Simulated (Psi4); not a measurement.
# BP86/6-31G(d) (spherical functions, sweep point 6) run of As2 (SMILES [As]#[As])

What is the vertical singlet–triplet gap of As2 at BP86/6-31G* (spherical functions, sweep point 6)? The job is set up through a Python script.

Program for the calculation: Psi4 1.11.

4 further runs of the same task are left out: 4 set aside as unsound or not needed. Runs told in other sessions of the task aren't counted.

## 1. The system as given

As2: 2 atoms, total charge 0, spin state singlet. SMILES: `[As]#[As]`. The coordinates come from a PBE0-D4/def2-TZVP relaxation.

Bond lengths: As1–As2 2.089 Å.

## 2. The energy at BP86/6-31G(d) (spherical functions, sweep point 6)

Input file run.py:

```python
import psi4

psi4.set_memory('1600 MB')
psi4.set_num_threads(1)
psi4.core.set_output_file('run.log', False)

m = psi4.geometry("""
0 1
As     0.000000     0.000000     0.002480
As     0.000000     0.000000     2.091490
symmetry c1
""")

psi4.set_options({
    'basis': '6-31G*',
    'puream': True,
    'scf_type': 'pk',
    'dft_radial_points': 99,
    'dft_spherical_points': 590,
})

result = psi4.energy('BP86')
print(f'total energy {result:.8f} hartree = {result * 27.211386:.5f} eV')
```

Started as:

```sh
$ python run.py
```

run.log:

```text
[...]
  Running in c1 symmetry.
[...]
  Nuclear repulsion =  275.859848645832244
[...]
  Multiplicity = 1
[...]
  Nalpha       = 33
  Nbeta        = 33
[...]
    Number of basis functions: 64
[...]
   @RKS iter   1: -4469.63218045683243   -3.97394e+00   5.73981e-02 DIIS/ADIIS
[...]
   @RKS iter   7: -4471.73380782255845   -2.71366e-07   3.47137e-07 DIIS
[...]
    Orbital Energies [Eh]
    ---------------------
    Doubly Occupied:
       1A   -424.238313     2A   -424.238267     3A    -53.251410
       4A    -53.251322     5A    -47.636116     6A    -47.636116
       7A    -47.636108     8A    -47.636108     9A    -47.634547
      10A    -47.634510    11A     -6.768520    12A     -6.768372
      13A     -4.871460    14A     -4.871460    15A     -4.871369
      16A     -4.871369    17A     -4.868578    18A     -4.867315
      19A     -1.531994    20A     -1.526449    21A     -1.526449
      22A     -1.526196    23A     -1.526196    24A     -1.525555
      25A     -1.525554    26A     -1.520917    27A     -1.520917
      28A     -1.517212    29A     -0.615471    30A     -0.444593
      31A     -0.253287    32A     -0.244417    33A     -0.244417
[...]
  @RKS Final Energy: -4471.73380782255845
   => Energetics <=
    Nuclear Repulsion Energy =            275.8598486458322441
    One-Electron Energy =               -6777.2771191737183472
    Two-Electron Energy =                2196.2609242956541493
    DFT Exchange-Correlation Energy =    -166.5774615903266920
    Empirical Dispersion Energy =           0.0000000000000000
    VV10 Nonlocal Energy =                  0.0000000000000000
    Total Energy =                      -4471.7338078225584468
[...]
 Multipole Moments:
 ------------------------------------------------------------------------------------
     Multipole            Electronic (a.u.)      Nuclear  (a.u.)        Total (a.u.)
 ------------------------------------------------------------------------------------
 L = 1.  Multiply by 2.5417464519 to convert [e a0] to [Debye]
 Dipole X            :          0.0000000            0.0000000            0.0000000
 Dipole Y            :         -0.0000000            0.0000000           -0.0000000
 Dipole Z            :          0.0000000            0.0000000            0.0000000
 Magnitude           :                                                    0.0000000
[...]
```

The script printed:

```text
total energy -4471.73380782 hartree = -121682.07473 eV
```

It took 4.5 s on 1 thread of Intel Xeon Platinum 8259CL at 2.50GHz (Skylake/Cascade Lake), shared host; peak memory 0.39 GiB.

## 3. The triplet

Input file run.py:

```python
import psi4

psi4.set_memory(1600000000)
psi4.set_num_threads(1)
psi4.set_output_file('psi4.out', False)

mol = psi4.geometry("""
0 3
As     0.000000     0.000000     0.002480
As     0.000000     0.000000     2.091490
units angstrom
symmetry c1
""")

psi4.set_options({
    'basis': '6-31G*',
    'reference': 'uks',
    'puream': True,
    'scf_type': 'pk',
    'dft_radial_points': 99,
    'dft_spherical_points': 590,
    'maxiter': 100,
})

e_tot, wfn = psi4.energy('bp86', molecule=mol, return_wfn=True)
print('E =', round(e_tot, 9))
```

Started as:

```sh
$ python run.py
```

psi4.out:

```text
[...]
  Running in c1 symmetry.
[...]
  Nuclear repulsion =  275.859848645832244
[...]
  Multiplicity = 3
[...]
  Nalpha       = 34
  Nbeta        = 32
[...]
    Number of basis functions: 64
[...]
   @UKS iter   1: -4469.52391161801825   -3.86567e+00   5.74172e-02 ADIIS/DIIS
[...]
   @UKS iter  30: -4471.64238933153865   -5.61186e-08   6.16673e-07 DIIS
[...]
   @S^2 Observed:                2.003119120E+00
[...]
    Orbital Energies [Eh]
    ---------------------
    Alpha Occupied:
       1A   -424.239293     2A   -424.239247     3A    -53.252993
       4A    -53.252904     5A    -47.638301     6A    -47.638293
       7A    -47.637537     8A    -47.637530     9A    -47.636138
      10A    -47.636101    11A     -6.771575    12A     -6.771424
      13A     -4.875129    14A     -4.875036    15A     -4.873905
      16A     -4.873812    17A     -4.871961    18A     -4.870677
      19A     -1.536185    20A     -1.531543    21A     -1.530181
      22A     -1.530046    23A     -1.529682    24A     -1.529556
      25A     -1.529505    26A     -1.525703    27A     -1.523977
      28A     -1.520846    29A     -0.642096    30A     -0.457371
      31A     -0.278621    32A     -0.261968    33A     -0.258415
      34A     -0.155549
[...]
  @UKS Final Energy: -4471.64238933153865
   => Energetics <=
    Nuclear Repulsion Energy =            275.8598486458322441
    One-Electron Energy =               -6776.9755017270581448
    Two-Electron Energy =                2196.0932726986284251
    DFT Exchange-Correlation Energy =    -166.6200089489412051
    Empirical Dispersion Energy =           0.0000000000000000
    VV10 Nonlocal Energy =                  0.0000000000000000
    Total Energy =                      -4471.6423893315386522
  UHF NO Occupations:
  HONO-2 :   32  A 1.9991287
  HONO-1 :   33  A 1.0000000
[...]
 Multipole Moments:
 ------------------------------------------------------------------------------------
     Multipole            Electronic (a.u.)      Nuclear  (a.u.)        Total (a.u.)
 ------------------------------------------------------------------------------------
 L = 1.  Multiply by 2.5417464519 to convert [e a0] to [Debye]
 Dipole X            :         -0.0000000            0.0000000           -0.0000000
 Dipole Y            :          0.0000000            0.0000000            0.0000000
 Dipole Z            :          0.0000000            0.0000000            0.0000000
 Magnitude           :                                                    0.0000000
[...]
```

On the terminal:

```text
E = -4471.642389332
```

It took 11 s on 1 thread of Intel Xeon Platinum 8259CL at 2.50GHz (Skylake/Cascade Lake), shared host; peak memory 0.39 GiB.

## 4. Outcome

Level: BP86/6-31G* (spherical functions, sweep point 6).

| quantity | value |
| --- | --- |
| singlet: total energy | -4471.73381 Eh |
| singlet: dipole moment | 0.00 D |
| singlet: HOMO energy | -6.65 eV |
| singlet: LUMO energy | -3.47 eV |
| singlet: HOMO–LUMO gap | 3.18 eV |
| triplet: total energy | -4471.64239 Eh |
| triplet: dipole moment | 0.00 D |
| triplet: HOMO energy (highest over α and β) | -4.23 eV |
| triplet: ⟨S²⟩ | 2.003 |
| vertical energy of the triplet above the singlet | 2.488 eV |

**Reading.** At this shape the triplet lies 2.49 eV (240 kJ/mol) above the singlet.
